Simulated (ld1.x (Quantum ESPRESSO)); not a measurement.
# N: a PAW potential and its near relatives, part 2 of 2

Aim: generate and test one potential in full, then change a few of its settings and see what happens to hardness, ghosts and transferability.

ld1.x (Quantum ESPRESSO) 7.5; first potential PW91, non-relativistic. The steps go on from the part before.

**7. Now with functional PBE; waves 3d channel at 1.2 Ry: rcut 1.70, rcutus 2.00 bohr; core correction …**

In full, the change is: functional PBE; waves 3d channel at 1.2 Ry: rcut 1.70, rcutus 2.00 bohr; core correction Bessel-smoothed model core inside 0.74 bohr (was Bessel-smoothed model core, default radius (core density twice the valence density)).

N.in reads:

```
 &input
   title='N', zed=7., rel=0, dft='PBE', iswitch=3,
   config='[He] 2s2 2p3 3d-2',
   nld=3, rlderiv=2.20, eminld=-3.0, emaxld=5.0, deld=0.02
 /
 &inputp
   pseudotype=3, lpaw=.true., tm=.true., lloc=-1, rcloc=1.65,
   nlcc=.true., new_core_ps=.true., rcore=0.74,
   which_augfun='BESSEL', rmatch_augfun=0.60,
   file_pseudopw='N.UPF', file_wfcaegen='ae.wfc', file_wfcncgen='nc.wfc', file_beta='beta', file_chi='chi', file_wfcusgen='us.wfc'
 /
6
2S  1  0   2.00   0.00  0.65  0.80  0.0
2S  1  0   0.00   2.40  0.65  0.80  0.0
2P  2  1   3.00   0.00  1.55  2.00  0.0
2P  2  1   0.00   0.50  1.55  2.00  0.0
3D  3  2  -2.00  -0.10  1.70  2.00  0.0
3D  3  2  -2.00   1.20  1.70  2.00  0.0
 &test
   configts(1)='2s2 2p3'
 /
```

Launch:

```console
$ ld1.x < N.in > N.out
```

The output, N.out (without the banner and most projector matrices):

```text
     Program LD1 v.7.5
     [... all-electron run as in step 6 ...]


     --------------------- Generating PAW atomic setup --------------------

      Generating local potential from pseudized AE potential:
      Matching radius rcloc =   1.6500

      Local pseudo, rcloc= 1.655 Estimated cut-off energy=     8.98 Ry

      Computing core charge for nlcc:

       r > 0.74 : true rho core
      Core charge pseudized with two Bessel functions
      Integrated core pseudo-charge :   0.29
      Wfc-us  2S rcutus= 0.802  Estimated cut-off energy=    65.31 Ry
      Wfc-us  2S rcutus= 0.802  Estimated cut-off energy=    70.76 Ry
      Wfc-us  2P rcutus= 2.022  Estimated cut-off energy=    19.48 Ry
      Wfc-us  2P rcutus= 2.022  Estimated cut-off energy=    34.45 Ry
      Wfc-us  3D rcutus= 2.022  Estimated cut-off energy=    24.71 Ry
      Wfc-us  3D rcutus= 2.022  Estimated cut-off energy=    25.99 Ry

     Required augmentation: BESSEL   radius:    0.600000
     Suggested rho cutoff for augmentation: 274.46 Ry

     Estimated PAW energy =  -27.592430 Ryd

     The PAW screened D coefficients
     0.11322     0.27815     0.00000     0.00000     0.00000     0.00000
     0.27815     0.46537     0.00000     0.00000     0.00000     0.00000
     0.00000     0.00000    -0.65924    -0.39809     0.00000     0.00000
     0.00000     0.00000    -0.39809    -0.40234     0.00000     0.00000
     0.00000     0.00000     0.00000     0.00000    -0.01193    -0.01637
     0.00000     0.00000     0.00000     0.00000    -0.01637    -0.01832

     The PAW descreened D coefficients (US)
     0.38750     0.56726     0.00000     0.00000     0.00000     0.00000
     0.56726     0.76350     0.00000     0.00000     0.00000     0.00000
     0.00000     0.00000     1.65939     0.79795     0.00000     0.00000
     0.00000     0.00000     0.79795     0.13917     0.00000     0.00000
     0.00000     0.00000     0.00000     0.00000    -0.02510    -0.01867
     0.00000     0.00000     0.00000     0.00000    -0.01867    -0.00510

     ------------------- End of pseudopotential generation -------------------

     [... all-electron run as in step 6 ...]


     Computing logarithmic derivative in   2.19319
     Computing logarithmic derivative in   2.19319
     Computing the partial wave expansion
     R is outside the sphere for l=    0 j= 0.00
     R is outside the sphere for l=    0 j= 0.00
     R is outside the sphere for l=    1 j= 0.00
     R is outside the sphere for l=    1 j= 0.00
     R is outside the sphere for l=    2 j= 0.00
     R is outside the sphere for l=    2 j= 0.00

     ---------------------- Testing the pseudopotential ----------------------

     N

     atomic number is  7.00   valence charge is  5.00
     dft = SLA  PW   PBX  PBC   lsd =0 sic =0 latt =0  beta=0.20 tr2=1.0E-14
     mesh =1085 r(mesh) =  99.89202 xmin = -7.00 dx = 0.01250

     n l     nl             e AE (Ry)        e PS (Ry)    De AE-PS (Ry)
     1 0     2S   1( 2.00)       -1.36397       -1.36397        0.00000
     2 1     2P   1( 3.00)       -0.52146       -0.52146        0.00000

     eps = 1.5E-17  iter =  1

     Etot =    -108.842527 Ry,     -54.421263 Ha,   -1480.878020 eV
     Etotps =   -27.592430 Ry,     -13.796215 Ha,    -375.414130 eV

     Ekin =      20.431662 Ry,      10.215831 Ha,     277.986922 eV
     Encl =     -51.233003 Ry,     -25.616501 Ha,    -697.060515 eV
     Ehrt =      16.332555 Ry,       8.166278 Ha,     222.215737 eV
     Ecxc =     -13.123644 Ry,      -6.561822 Ha,    -178.556274 eV
     (Ecc =      -0.361795 Ry,      -0.180898 Ha,      -4.922475 eV)

     ---------------------- End of pseudopotential test ----------------------
```

It took 0.82 s on 1 thread, shared host. This counts the later configuration tests of the new file too.

The test run was repeated on this file; only its results are given.

N.test.in reads:

```
 &input
   title='N', zed=7., rel=0, dft='PBE', iswitch=2,
   config='[He] 2s2 2p3 3d-2'
 /
 &test
   file_pseudo='N.UPF', nconf=8,
   configts(1)='2s2 2p3',
   configts(2)='2s2 2p2',
   configts(3)='2s2 2p1',
   configts(4)='2s2 2p0',
   configts(5)='2s1 2p4',
   configts(6)='2s2 2p3.3',
   configts(7)='2s1 2p3',
   configts(8)='2s2 2p2.5'
 /
```

5 tests gave no usable energy difference (2s2 2p0; 2s1 2p4; 2s2 2p3.3; 2s1 2p3; others); the test run stopped with "negative rho".

Energies count from the reference configuration 2s2 2p3; the error is all-electron less pseudo.

| valence configuration | charge | ΔE all-electron (eV) | error AE − PS (meV) |
| --- | --- | --- | --- |
| 2s2 2p2 | +1 | 13.597 | +8.7 |
| 2s2 2p1 | +2 | 42.456 | +50 |

With this change the loose cutoff stays at 50 Ry, the largest error in the tests that it solved is +50 meV (2s2 2p1) and there is no bound ghost.

**8. All runs side by side**

This closing draws on all 2 parts.

Cutoffs, loose and tight: the cutoffs (Ry, on a coarse ladder) from which the occupation-weighted sum of valence levels, in a spherical-Bessel basis at the reference potential, stays within 10 and 1 mRy of its value at 400 Ry; empty and scattering waves don't count. The number of plane waves in a given cell goes as the cutoff to the power 3/2; it is given for the loose cutoff, relative to the first potential. Test errors are all-electron less pseudo; runs with another core, reference, functional or relativity have tests of their own. The phase difference is the largest within 1 Ry of zero, over the channels with partial waves.

```csv
change,outcome,"cutoff, loose","cutoff, tight","plane waves, relative",bound ghosts,largest test error (meV),phase difference near zero (rad),lowest overlap eigenvalue (Bessel basis)
first potential,generated,50 Ry,70 Ry,1.00,none,+45 (5 tests unsolved),0.001,0.579
"functional PBE; waves 2p (bound): rcut 1.55, rcutus 2.24 bohr; 2p channel at 0.5 Ry: rcut 1.55, rcutus 2.24 bohr; 3d channel at 1.2 Ry: rcut 1.70, rcutus 2.00 bohr",generated,50 Ry,70 Ry,1.00,none,+106 (5 tests unsolved),0.001,0.331
"functional PBE; waves 3d channel at 1.2 Ry: rcut 1.70, rcutus 2.00 bohr; core correction Bessel-smoothed model core inside 0.74 bohr (was Bessel-smoothed model core, default radius (core density twice the valence density))",generated,50 Ry,70 Ry,1.00,none,+50 (5 tests unsolved),0.000,0.587
```

What this shows: 

The first potential by itself. The worst unpolarised test, 2s2 2p1, is off by 45 meV on 42.6 eV; by total energies transferability rates as fair where solved. The test run broke off, so later configurations gave nothing; the verdict rests on few tests. By its cutoff, 50 Ry for the looser tolerance, it is of middling hardness. The slowest occupied level is 2s: taken alone it needs 60 Ry to come within 1 mRy, against 18 Ry for 2p.
